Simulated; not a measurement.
# P2RuPb2: what a guessed cell relaxes into

The task: take a trial cell of P2RuPb2 to zero force and stress.

Method: DFT PBE, scalar-relativistic, plane waves, PAW.

2 further runs of the same task are left out: 1 that didn't finish, 1 set aside as unsound or not needed.

## Step 1: The system as given

It takes space group P4/mmm (No. 123, tetragonal). Conventional cell: a = 4.487 Å, b = 4.487 Å, c = 6.411 Å, α = 90.00°, β = 90.00°, γ = 90.00°. P (site symmetry 4/mmm) is surrounded by 2 Ru at 3.21 Å. P (site symmetry 4/mmm) is surrounded by 4 Pb at 2.24 Å. Ru (site symmetry 4/mmm) has 4 Pb at 2.24 Å and 6 P at 3.17 to 3.21 Å as nearest neighbours. Pb (site symmetry mmm) has 2 P at 2.24 Å and 2 Ru at 2.24 Å as nearest neighbours.

Structure file:

```xyz
5
Lattice="4.4873 0.0000 0.0000 0.0000 4.4873 0.0000 0.0000 0.0000 6.4110" Properties=species:S:1:pos:R:3 pbc="T T T"
P     2.2436    2.2436    0.0000
P     0.0000    0.0000    3.2055
Ru    2.2436    2.2436    3.2055
Pb    0.0000    2.2436    3.2055
Pb    2.2436    0.0000    3.2055
```

Recipe of the guess: random cell by space group and Wyckoff sites (P4/mmm, No. 123). Its size is a rough estimate.

## Step 2: Probe: one point on a coarse mesh

The input, input.yaml:

```yaml
crystal:
  lattice:
    - [4.48728262, 0.0, 0.0]
    - [0.0, 4.48728262, 0.0]
    - [0.0, 0.0, 6.41101619]
  atoms:
    - { symbol: P, position: [0.5, 0.5, 0.0] }
    - { symbol: P, position: [0.0, 0.0, 0.5] }
    - { symbol: Ru, position: [0.5, 0.5, 0.5] }
    - { symbol: Pb, position: [0.0, 0.5, 0.5] }
    - { symbol: Pb, position: [0.5, 0.0, 0.5] }
basis:
  ecutwfc: 420
kpoints:
  mp_grid: { grid: [4, 4, 4] }
hamiltonian:
  xc: pbe
scf:
  occupations: { method: gaussian, width: 0.1 }
  lower_state_search: "off"
output:
  forces: true
  stress: true
  eigenvalues: true
```

Run with:

```
$ dft run input.yaml --threads 1 --pin off --max-ram 2560MiB --backend cpu --events-out ev --progress --plain --runs-dir out
```

Output, cut to the lines that bear on the results:

```text
[...]
SCF converged after 9 iterations
Free energy (F): -31185.583671 eV
[...]
E sigma→0 (E₀):  -31185.558751 eV
Entropy (-TS):   -0.049840 eV (-9.968 meV/atom)
Fermi energy:    8.355555 eV
[...]
--- Forces (eV/Å), atoms counted from 1 ---
  atom   1  P      0.00000000     0.00000000     0.00000000
  atom   2  P     -0.00000000    -0.00000000     0.00000000
  atom   3  Ru     0.00000000    -0.00000000     0.00000000
  atom   4  Pb     0.00000000     0.00000000     0.00000000
  atom   5  Pb     0.00000000     0.00000000     0.00000000
[...]
--- Stress (GPa, compression-positive) ---
       84.830425       0.000000       0.000000
        0.000000      84.830425       0.000000
        0.000000       0.000000     -10.942194
  P = ⅓ Tr σ = 52.9062 GPa (529.062 kbar)
--- Band table (eV; the first three rows and the last of 18) ---
[...]
```

Wall time 14 s (1 thread of Arm Neoverse N1, shared host); peak memory 0.39 GiB.

The probe gives pressure 52.9 GPa, largest force 0.00 eV/Å, gap on this mesh none (metal). A guess like this is first relaxed loosely on the coarse mesh.

## Step 3: A loose first relaxation

input.yaml: that of step 2 with these lines changed.

```diff
@@ -24 +24,6 @@
   eigenvalues: true
+relax:
+  adjacent_minimum: "off"
+  f_tol: 0.04
+  max_steps: 70
+  cell: { stress_tol: 0.4 }
```

Run with:

```
$ dft run input.yaml --threads 1 --pin off --max-ram 2560MiB --backend cpu --events-out ev --progress --plain --runs-dir out
```

Output:

```text
Warning: RAYON_NUM_THREADS=1 ignored (pool sized by the plan → 1); use --threads N
Engine: dft, aarch64-unknown-linux-gnu
Pseudopotentials: kind: paw
Pseudopotential: P, paw, valence charge 5, recommended cutoff 420 eV (normal), P.paw
Pseudopotential: Ru, paw, valence charge 16, recommended cutoff 420 eV (normal), Ru.paw
Pseudopotential: Pb, paw, valence charge 14, recommended cutoff 420 eV (normal), Pb.paw
Functional definition: PBE
  parameter kappa = 0.804
  parameter beta = 0.06672455060314922
  exchange = pbe_x(kappa = kappa, mu = beta*pi^2/3)
  correlation = pbe_c(beta = beta)
Crystal: 5 atoms, lattice volume = 129.090 Å³
Basis set: ecut = 420 eV, 2493 PW (Γ), exchange–correlation on 60×60×90 points (8 copies of the dense FFT grid, shifted against one another)
Bands: 33, of which v1, the nominal top of the filled ones, is band 27 counted from 1 (26 counted from 0)
Symmetry: 16 space group operations
Space group: P4/mmm (ITA 123), of the structure as read, at distance tolerance 5.1e-5 Å
k-points: 18 of 64
Non-local potential: P, projectors of the file, l = 0: 2, l = 1: 2, l = 2: 2
Non-local potential: Ru, projectors of the file, l = 0: 3, l = 1: 2, l = 2: 2, l = 3: 1
Non-local potential: Pb, projectors of the file, l = 0: 2, l = 1: 2, l = 2: 2, l = 3: 2
PAW form: soft (Blöchl's): semilocal exchange-correlation on the pseudo side does not see the compensation charge
PAW one-centre angular grid: P, 110 points (default); XC on 64 Gauss nodes
PAW one-centre angular grid: Ru, 590 points (default); XC on 64 Gauss nodes
PAW one-centre angular grid: Pb, 590 points (default); XC on 64 Gauss nodes
Initial density: superposition of atomic densities (neutral atoms: chi_scale 0, normalization atom), corrected by the library's trained network
Initial wavefunctions: pseudopotential atomic-orbital guess
Functional: x = pbe(κ = 0.804, μ = 0.2195149727645171), c = pbe(β = 0.06672455060314922)
SCF iter   1: F=—  HF=-31185.590796 eV  |F-HF|=—  |Δ(HF+E_count)|=         —  Δρ=6.50e-3  dr2=8.54e-2  ethr=1.77e-3  ⟨swp⟩=13.1  Hψ=4199  notcnv=0
preconditioner: auto → LDOS  [metal: Δε(μ)=0.003 eV  Ē_g=12.855 eV  σ=0.100 eV  W_gap=0.01  n_scr=28 (ndim 8)  ℏωp=22.2 eV  f_vac=0.139  D(μ)=9.96/eV (n_scr^D=122)  β→1.0]
SCF iter   2: F=—  HF=-31185.585980 eV  |F-HF|=—  |Δ(HF+E_count)|=   4.82e-3  Δρ=3.35e-3  dr2=1.65e-2  ethr=1.58e-4  ⟨swp⟩=3.0  Hψ=1459  notcnv=0  defer=20
SCF iter   3: F=—  HF=-31185.584736 eV  |F-HF|=—  |Δ(HF+E_count)|=   1.24e-3  Δρ=1.32e-3  dr2=4.92e-3  ethr=3.06e-5  ⟨swp⟩=3.8  Hψ=1275  notcnv=0  defer=20
SCF iter   4: F=—  HF=-31185.584175 eV  |F-HF|=—  |Δ(HF+E_count)|=   5.61e-4  Δρ=9.99e-4  dr2=2.24e-3  ethr=9.11e-6  ⟨swp⟩=2.8  Hψ=1060  notcnv=0  defer=20
SCF iter   5: F=—  HF=-31185.583826 eV  |F-HF|=—  |Δ(HF+E_count)|=   3.49e-4  Δρ=2.80e-4  dr2=2.14e-4  ethr=4.15e-6  ⟨swp⟩=2.5  Hψ=811  notcnv=0  defer=20
SCF iter   6: F=—  HF=-31185.583793 eV  |F-HF|=—  |Δ(HF+E_count)|=   3.24e-5  Δρ=1.16e-4  dr2=4.12e-5  ethr=3.97e-7  ⟨swp⟩=2.7  Hψ=885  notcnv=0  defer=20
SCF iter   7: F=—  HF=-31185.583671 eV  |F-HF|=—  |Δ(HF+E_count)|=   1.22e-4  Δρ=4.34e-5  dr2=2.41e-6  ethr=7.63e-8  ⟨swp⟩=3.2  Hψ=1197  notcnv=0  defer=20
SCF iter   8: F=—  HF=-31185.583671 eV  |F-HF|=—  |Δ(HF+E_count)|=   3.82e-7  Δρ=9.06e-6  dr2=1.50e-7  ethr=4.46e-9  ⟨swp⟩=4.2  Hψ=1350  notcnv=0  defer=20
SCF iter   9: F=-31185.583671 eV  HF=-31185.583671 eV  |F-HF|=4.59e-8  |Δ(HF+E_count)|=   2.00e-8  Δρ=4.95e-6  dr2=5.96e-8  ethr=1.85e-10  ⟨swp⟩=15.3  Hψ=3714  notcnv=0
SCF 1 converged in 9 iterations: F = -31185.583671 eV  dr2 = 5.96e-8
relax step   1: F+E_penalty+E_count = -31185.58367089 eV  Δ(F+E_penalty+E_count) = +0.000e0 eV  max|allowed force component| = 6.398e-29 eV/Å  Δτ_max = 0.0000 Å  P = +52.906 GPa  Ω = 129.090 Å³  (9 SCF iters, dr2 threshold 1.00e-7 eV, accepted)
Crystal: 5 atoms, lattice volume = 140.819 Å³
Basis set: ecut = 420 eV, 2773 PW (Γ), exchange–correlation on 60×60×90 points (8 copies of the dense FFT grid, shifted against one another)
Initial density: handed on by an earlier stage of this run
Initial wavefunctions: those handed on with the density
SCF iter   1: F=—  HF=-31191.078189 eV  |F-HF|=—  |Δ(HF+E_count)|=         —  Δρ=2.45e-2  dr2=2.02e0  ethr=3.10e-3  ⟨swp⟩=11.8  Hψ=3482  notcnv=0
preconditioner: auto → LDOS  [metal: Δε(μ)=0.016 eV  Ē_g=12.374 eV  σ=0.100 eV  W_gap=0.09  n_scr=28 (ndim 8)  ℏωp=21.2 eV  f_vac=0.159  D(μ)=10.85/eV (n_scr^D=122)  β→1.0]
SCF iter   2: F=—  HF=-31190.949740 eV  |F-HF|=—  |Δ(HF+E_count)|=   1.28e-1  Δρ=7.93e-3  dr2=2.08e-1  ethr=3.10e-3  ⟨swp⟩=2.5  Hψ=864  notcnv=0  defer=11
SCF iter   3: F=—  HF=-31190.940229 eV  |F-HF|=—  |Δ(HF+E_count)|=   9.51e-3  Δρ=6.33e-3  dr2=1.03e-1  ethr=3.85e-4  ⟨swp⟩=2.7  Hψ=852  notcnv=0  defer=17
SCF iter   4: F=—  HF=-31190.932252 eV  |F-HF|=—  |Δ(HF+E_count)|=   7.98e-3  Δρ=9.13e-4  dr2=2.86e-3  ethr=1.91e-4  ⟨swp⟩=2.6  Hψ=794  notcnv=0  defer=17
SCF iter   5: F=—  HF=-31190.931724 eV  |F-HF|=—  |Δ(HF+E_count)|=   5.29e-4  Δρ=4.82e-4  dr2=6.19e-4  ethr=5.29e-6  ⟨swp⟩=2.9  Hψ=1162  notcnv=0  defer=17
SCF iter   6: F=—  HF=-31190.931680 eV  |F-HF|=—  |Δ(HF+E_count)|=   4.39e-5  Δρ=1.64e-4  dr2=4.36e-5  ethr=1.15e-6  ⟨swp⟩=2.6  Hψ=856  notcnv=0  defer=17
SCF iter   7: F=—  HF=-31190.931478 eV  |F-HF|=—  |Δ(HF+E_count)|=   2.02e-4  Δρ=3.52e-5  dr2=1.57e-6  ethr=8.08e-8  ⟨swp⟩=3.1  Hψ=997  notcnv=0  defer=17
SCF iter   8: F=-31190.931478 eV  HF=-31190.931478 eV  |F-HF|=1.99e-7  |Δ(HF+E_count)|=   3.49e-7  Δρ=1.17e-5  dr2=2.68e-7  ethr=9.26e-10  ⟨swp⟩=14.7  Hψ=3417  notcnv=0
SCF 2 converged in 8 iterations: F = -31190.931478 eV  dr2 = 2.68e-7
relax step   2: F+E_penalty+E_count = -31190.93147801 eV  Δ(F+E_penalty+E_count) = -5.348e0 eV  max|allowed force component| = 3.092e-28 eV/Å  Δτ_max = 0.0000 Å  P = +29.247 GPa  Ω = 140.819 Å³  energy of the carried Pulay correction = -2.276e-3 eV  (8 SCF iters, dr2 threshold 5.00e-7 eV, accepted)
Crystal: 5 atoms, lattice volume = 149.701 Å³
Basis set: ecut = 420 eV, 2929 PW (Γ), exchange–correlation on 60×60×90 points (8 copies of the dense FFT grid, shifted against one another)
SCF iter   1: F=—  HF=-31194.506447 eV  |F-HF|=—  |Δ(HF+E_count)|=         —  Δρ=2.14e-2  dr2=1.73e0  ethr=3.10e-3  ⟨swp⟩=10.8  Hψ=3182  notcnv=0
preconditioner: auto → LDOS  [metal: Δε(μ)=0.059 eV  Ē_g=11.893 eV  σ=0.100 eV  W_gap=0.30  n_scr=28 (ndim 8)  ℏωp=20.6 eV  f_vac=0.164  D(μ)=9.30/eV (n_scr^D=98)  β→1.0]
SCF iter   2: F=—  HF=-31194.411456 eV  |F-HF|=—  |Δ(HF+E_count)|=   9.50e-2  Δρ=7.08e-3  dr2=2.19e-1  ethr=3.10e-3  ⟨swp⟩=2.0  Hψ=808  notcnv=0  defer=5
SCF iter   3: F=—  HF=-31194.401161 eV  |F-HF|=—  |Δ(HF+E_count)|=   1.03e-2  Δρ=4.64e-3  dr2=6.84e-2  ethr=4.05e-4  ⟨swp⟩=2.3  Hψ=773  notcnv=0  defer=12
SCF iter   4: F=—  HF=-31194.396639 eV  |F-HF|=—  |Δ(HF+E_count)|=   4.52e-3  Δρ=8.15e-4  dr2=3.32e-3  ethr=1.27e-4  ⟨swp⟩=1.9  Hψ=702  notcnv=0  defer=12
SCF iter   5: F=—  HF=-31194.396249 eV  |F-HF|=—  |Δ(HF+E_count)|=   3.91e-4  Δρ=3.49e-4  dr2=2.76e-4  ethr=6.15e-6  ⟨swp⟩=2.6  Hψ=1031  notcnv=0  defer=12
SCF iter   6: F=—  HF=-31194.396080 eV  |F-HF|=—  |Δ(HF+E_count)|=   1.68e-4  Δρ=1.04e-4  dr2=1.59e-5  ethr=5.11e-7  ⟨swp⟩=2.6  Hψ=864  notcnv=0  defer=12
SCF iter   7: F=—  HF=-31194.396081 eV  |F-HF|=—  |Δ(HF+E_count)|=   2.74e-7  Δρ=2.22e-5  dr2=1.31e-6  ethr=2.95e-8  ⟨swp⟩=3.0  Hψ=951  notcnv=0  defer=12
SCF iter   8: F=-31194.396081 eV  HF=-31194.396081 eV  |F-HF|=5.52e-8  |Δ(HF+E_count)|=   7.21e-7  Δρ=5.51e-6  dr2=7.25e-8  ethr=9.26e-10  ⟨swp⟩=12.1  Hψ=3087  notcnv=0
SCF 3 converged in 8 iterations: F = -31194.396081 eV  dr2 = 7.25e-8
relax step   3: F+E_penalty+E_count = -31194.39608129 eV  Δ(F+E_penalty+E_count) = -3.465e0 eV  max|allowed force component| = 2.256e-29 eV/Å  Δτ_max = 0.0000 Å  P = +14.195 GPa  Ω = 149.701 Å³  energy of the carried Pulay correction = -3.927e-3 eV  (8 SCF iters, dr2 threshold 5.00e-7 eV, accepted)
[... from here on, the SCF cycles and remarks between the steps are left out ...]
relax step   4: F+E_penalty+E_count = -31196.50140861 eV  Δ(F+E_penalty+E_count) = -2.105e0 eV  max|allowed force component| = 3.092e-29 eV/Å  Δτ_max = 0.0000 Å  P = +5.930 GPa  Ω = 152.422 Å³  energy of the carried Pulay correction = -4.500e-3 eV  (8 SCF iters, dr2 threshold 5.00e-7 eV, accepted)
relax step   5: F+E_penalty+E_count = -31197.83141903 eV  Δ(F+E_penalty+E_count) = -1.330e0 eV  max|allowed force component| = 4.615e-29 eV/Å  Δτ_max = 0.0000 Å  P = +1.848 GPa  Ω = 150.528 Å³  energy of the carried Pulay correction = -4.281e-3 eV  (7 SCF iters, dr2 threshold 5.00e-7 eV, accepted)
relax step   6: F+E_penalty+E_count = -31198.90927069 eV  Δ(F+E_penalty+E_count) = -1.078e0 eV  max|allowed force component| = 5.135e-29 eV/Å  Δτ_max = 0.0000 Å  P = -0.142 GPa  Ω = 146.114 Å³  energy of the carried Pulay correction = -3.612e-3 eV  (8 SCF iters, dr2 threshold 5.00e-7 eV, accepted)
relax step   7: F+E_penalty+E_count = -31199.80487840 eV  Δ(F+E_penalty+E_count) = -8.956e-1 eV  max|allowed force component| = 3.905e-29 eV/Å  Δτ_max = 0.0000 Å  P = -0.477 GPa  Ω = 140.278 Å³  energy of the carried Pulay correction = -2.654e-3 eV  (7 SCF iters, dr2 threshold 5.00e-7 eV, accepted)
relax step   8: F+E_penalty+E_count = -31200.45300471 eV  Δ(F+E_penalty+E_count) = -6.481e-1 eV  max|allowed force component| = 4.709e-29 eV/Å  Δτ_max = 0.0000 Å  P = +0.266 GPa  Ω = 134.580 Å³  energy of the carried Pulay correction = -1.681e-3 eV  (6 SCF iters, dr2 threshold 5.00e-7 eV, accepted)
relax step   9: F+E_penalty+E_count = -31200.54545054 eV  Δ(F+E_penalty+E_count) = -9.245e-2 eV  max|allowed force component| = 3.526e-29 eV/Å  Δτ_max = 0.0000 Å  P = -1.234 GPa  Ω = 134.945 Å³  energy of the carried Pulay correction = -1.819e-3 eV  (7 SCF iters, dr2 threshold 5.00e-7 eV, accepted)
relax step  10: F+E_penalty+E_count = -31200.56732918 eV  Δ(F+E_penalty+E_count) = -2.188e-2 eV  max|allowed force component| = 5.220e-28 eV/Å  Δτ_max = 0.0000 Å  P = -0.087 GPa  Ω = 133.620 Å³  energy of the carried Pulay correction = -1.547e-3 eV  (5 SCF iters, dr2 threshold 5.00e-7 eV, accepted)
relax step  11: F+E_penalty+E_count = -31200.78204250 eV  Δ(F+E_penalty+E_count) = -2.147e-1 eV  max|allowed force component| = 5.313e-28 eV/Å  Δτ_max = 0.0000 Å  P = +2.211 GPa  Ω = 133.620 Å³  stress off target by 3.34e0 GPa  SCF on the basis re-selected at this cell (its energy is not comparable with the rows above)  (7 SCF iters)
relax step  12: F+E_penalty+E_count = -31200.82429975 eV  Δ(F+E_penalty+E_count) = -4.226e-2 eV  max|allowed force component| = 3.700e-29 eV/Å  Δτ_max = 0.0000 Å  P = +0.787 GPa  Ω = 136.441 Å³  energy of the carried Pulay correction = -4.057e-4 eV  (5 SCF iters, dr2 threshold 5.00e-7 eV, accepted)
relax step  13: F+E_penalty+E_count = -31200.82886290 eV  Δ(F+E_penalty+E_count) = -4.563e-3 eV  max|allowed force component| = 1.972e-29 eV/Å  Δτ_max = 0.0000 Å  P = -0.066 GPa  Ω = 138.322 Å³  energy of the carried Pulay correction = -7.772e-4 eV  (5 SCF iters, dr2 threshold 5.00e-7 eV, accepted)
iter 1 solved again at ethr=1.80e-7 eV; its pass at ethr=3.10e-3 eV (dr2=9.70e-5 eV) is discarded
SCF iter   1: F=—  HF=-31200.829517 eV  |F-HF|=—  |Δ(HF+E_count)|=         —  Δρ=5.75e-5  dr2=5.52e-7  ethr=1.80e-7  ⟨swp⟩=4.2  Hψ=4597  notcnv=0
preconditioner: auto → LDOS  [metal: Δε(μ)=0.095 eV  Ē_g=11.802 eV  σ=0.100 eV  W_gap=0.42  n_scr=30 (ndim 8)  ℏωp=21.4 eV  f_vac=0.065  D(μ)=3.11/eV (n_scr^D=18)  β→1.0]
SCF iter   2: F=—  HF=-31200.829548 eV  |F-HF|=—  |Δ(HF+E_count)|=   3.09e-5  Δρ=9.53e-6  dr2=8.86e-8  ethr=1.02e-9  ⟨swp⟩=2.8  Hψ=1123  notcnv=0
SCF iter   3: F=—  HF=-31200.829548 eV  |F-HF|=—  |Δ(HF+E_count)|=   3.77e-8  Δρ=2.95e-6  dr2=1.10e-8  ethr=1.64e-10  ⟨swp⟩=2.0  Hψ=1015  notcnv=0
SCF iter   4: F=-31200.829548 eV  HF=-31200.829548 eV  |F-HF|=7.46e-10  |Δ(HF+E_count)|=   8.57e-9  Δρ=6.63e-7  dr2=9.03e-10  ethr=5.93e-12  ⟨swp⟩=8.3  Hψ=2796  notcnv=0
SCF 14 converged in 4 iterations: F = -31200.829548 eV  dr2 = 9.03e-10
relax step  14: F+E_penalty+E_count = -31200.82954801 eV  Δ(F+E_penalty+E_count) = -6.851e-4 eV  max|allowed force component| = 1.775e-29 eV/Å  Δτ_max = 0.0000 Å  P = -0.074 GPa  Ω = 138.322 Å³  stress off target by 3.31e-1 GPa  SCF on the basis re-selected at this cell (its energy is not comparable with the rows above)  (4 SCF iters)
basis re-selected at this cell: Δ(F+E_penalty+E_count) = -6.851e-4 eV, ΔP = -0.007 GPa vs the last step (what re-selecting the basis moved, of the pressure what is left beyond the Pulay correction that the steps carried, after the strain that the cell walked since its last selection, with what the two solves' SCF thresholds leave and, on support functions, any second-order correction that the steps lacked; it is no measure of the basis error at this ecutwfc). This SCF's stress stands 3.31e-1 GPa from its target on what of the cell is left free (relax.cell.stress_tol is 4.00e-1 GPa) and its largest allowed force component is 1.77e-29 eV/Å (relax.f_tol is 4.00e-2 eV/Å): within both
SCF converged after 4 iterations
Free energy (F): -31200.829548 eV
Harris-Foulkes:  -31200.829548 eV  (|F-HF|=7.46e-10)
Internal energy: -31200.814012 eV  (E = F + TS)
E sigma→0 (E₀):  -31200.821780 eV
Entropy (-TS):   -0.015536 eV (-3.107 meV/atom)
Fermi energy:    8.042136 eV
--- Per-component energies (eV) ---
  E_band       = -419.745367
  E_kinetic    = 1231.098783
  E_local      = -5655.346060  (includes V_loc(G=0)·N_el)
  E_nonlocal   = 1113.583955
  E_hartree    = 2212.201457
  E_xc         = -750.403251
  E_vxc        = -619.702652  (∫ρ·V_xc dr)
  E_paw        = -25415.435845  (= ΣΔE_a)
  E_vpaw       = -913.783899  (= ΣTr[D̂ρ^β])
  E_aug_tail   = -0.000080  (compensation charges beyond the density's cutoff)
  E_ewald      = -3936.512971
  E_smearing   = -0.015536  (= −TS)
  E_closure    = -0.000000  (closes the sum)
  Σ components = -31200.829548   (vs F -31200.829548, Δ=0.00e0)
--- Forces (eV/Å), atoms counted from 1 ---
  atom   1  P      0.00000000     0.00000000     0.00000000
  atom   2  P     -0.00000000     0.00000000     0.00000000
  atom   3  Ru    -0.00000000    -0.00000000     0.00000000
  atom   4  Pb     0.00000000    -0.00000000     0.00000000
  atom   5  Pb     0.00000000     0.00000000     0.00000000
  max |Σ_I F_I| component: 3.75e-29 eV/Å
--- Stress (GPa, compression-positive) ---
        0.055231       0.000000       0.000000
        0.000000       0.055231       0.000000
        0.000000       0.000000      -0.331269
  P = ⅓ Tr σ = -0.0736 GPa (-0.736 kbar)
--- Band table (eV; the first three rows and the last of 18) ---
  k-point 0: bands = ["-64.3954", "-34.8948", "-34.2436", "-34.2436", "-9.0629", "-8.9931", "-8.9633", "-8.9205", "-8.9205", "-8.8909", "-8.8909", "-8.8595", "-8.8589", "-8.7024", "-3.6233", "-2.1467", "-0.0239", "1.9109", "3.9627", "3.9627", "5.7816", "5.9088", "5.9088", "6.2356", "6.2356", "6.6290", "7.7928", "7.8502", "8.0434", "10.7552", "10.7552", "10.8673", "11.6059"]
  k-point 1: bands = ["-64.3953", "-34.8976", "-34.2435", "-34.2435", "-9.0529", "-8.9821", "-8.9615", "-8.9253", "-8.9253", "-8.8939", "-8.8939", "-8.8590", "-8.8580", "-8.7022", "-3.2626", "-1.9896", "0.1019", "1.9330", "3.8187", "4.0837", "4.0837", "4.9934", "4.9934", "6.5217", "6.6648", "7.5365", "7.5365", "7.8679", "9.2364", "9.5366", "10.4012", "10.4012", "10.7961"]
  k-point 2: bands = ["-64.3951", "-34.9005", "-34.2435", "-34.2435", "-9.0430", "-8.9713", "-8.9597", "-8.9301", "-8.9301", "-8.8968", "-8.8968", "-8.8585", "-8.8570", "-8.7021", "-2.8297", "-1.7631", "0.2400", "1.6898", "2.7287", "4.3156", "4.3156", "4.4868", "4.4868", "5.7310", "6.7014", "7.9236", "8.1775", "8.6856", "8.6856", "9.6471", "9.6471", "9.8805", "10.1894"]
  k-point 17: bands = ["-64.3950", "-34.9005", "-34.2455", "-34.2455", "-8.9917", "-8.9917", "-8.9376", "-8.9242", "-8.8982", "-8.8887", "-8.8598", "-8.8598", "-8.7692", "-8.7692", "-1.6159", "-1.5799", "-0.4494", "-0.4494", "2.2517", "3.6768", "3.6768", "4.4018", "5.3811", "6.3580", "6.8132", "8.2962", "8.2962", "9.1351", "9.1351", "10.6239", "10.8115", "10.8115", "12.0527"]
--- Relaxed structure (12 steps of the walk, 12 accepted, 2 SCFs on fresh bases) ---
  F+E_penalty+E_count = -31200.82954801 eV   max|allowed force component| = 1.775e-29 eV/Å   (the final SCF, on the basis selected at the relaxed cell)
  cell:  # Å, volume = 138.3217 Å³
    - [5.576088018737388, 1.7099864493147543e-33, 0.0]
    - [1.7099864493147543e-33, 5.576088018737388, 0.0]
    - [0.0, 0.0, 4.4486794063595285]
  atoms:
    - { symbol: P, position: [0.5, 0.5, 0.0] }
    - { symbol: P, position: [5.353869507041172e-35, 2.434955992056128e-35, 0.5] }
    - { symbol: Ru, position: [0.5, 0.5, 0.5] }
    - { symbol: Pb, position: [1.7752268221419864e-34, 0.5, 0.5] }
    - { symbol: Pb, position: [0.5, 6.999304046233253e-35, 0.5] }
```

It took 2.8 min on 1 thread of Arm Neoverse N1, shared host; peak memory 0.42 GiB.

Relaxation path:

| step | E - E(step 1) (eV/cell) | largest force component (eV/Å) | pressure (GPa) | volume (Å³) |
| --- | --- | --- | --- | --- |
| 1 | 0.0000 | 0.0000 | 52.91 | 129.09 |
| 2 | -5.3478 | 0.0000 | 29.25 | 140.82 |
| 3 | -8.8124 | 0.0000 | 14.19 | 149.70 |
| 4 | -10.9177 | 0.0000 | 5.93 | 152.42 |
| 5 | -12.2477 | 0.0000 | 1.85 | 150.53 |
| 6 | -13.3256 | 0.0000 | -0.14 | 146.11 |
| 7 | -14.2212 | 0.0000 | -0.48 | 140.28 |
| 8 | -14.8693 | 0.0000 | 0.27 | 134.58 |
| 9 | -14.9618 | 0.0000 | -1.23 | 134.95 |
| 10 | -14.9837 | 0.0000 | -0.09 | 133.62 |
| 11 | -15.1984 | 0.0000 | 2.21 | 133.62 |
| 12 | -15.2406 | 0.0000 | 0.79 | 136.44 |
| 13 | -15.2452 | 0.0000 | -0.07 | 138.32 |
| 14 | -15.2459 | 0.0000 | -0.07 | 138.32 |

Step 1 is the start. Steps 11, 14 each repeat the geometry before them on a plane-wave basis chosen anew, so the energy can jump there without any move.

|  | before | after | change |
| --- | --- | --- | --- |
| a (Å) | 4.487 | 5.576 | +24.3 % |
| b (Å) | 4.487 | 5.576 | +24.3 % |
| c (Å) | 6.411 | 4.449 | -30.6 % |
| volume (Å³/atom) | 25.82 | 27.66 | +7.2 % |
| shortest distance (Å) | 2.244 | 2.224 | -0.9 % |
| space group (0.01 Å) | P4/mmm | P4/mmm | same |

The run keeps the 16 symmetry operations of the start, so it could not have lowered the symmetry.

[end of part 1 of 2]
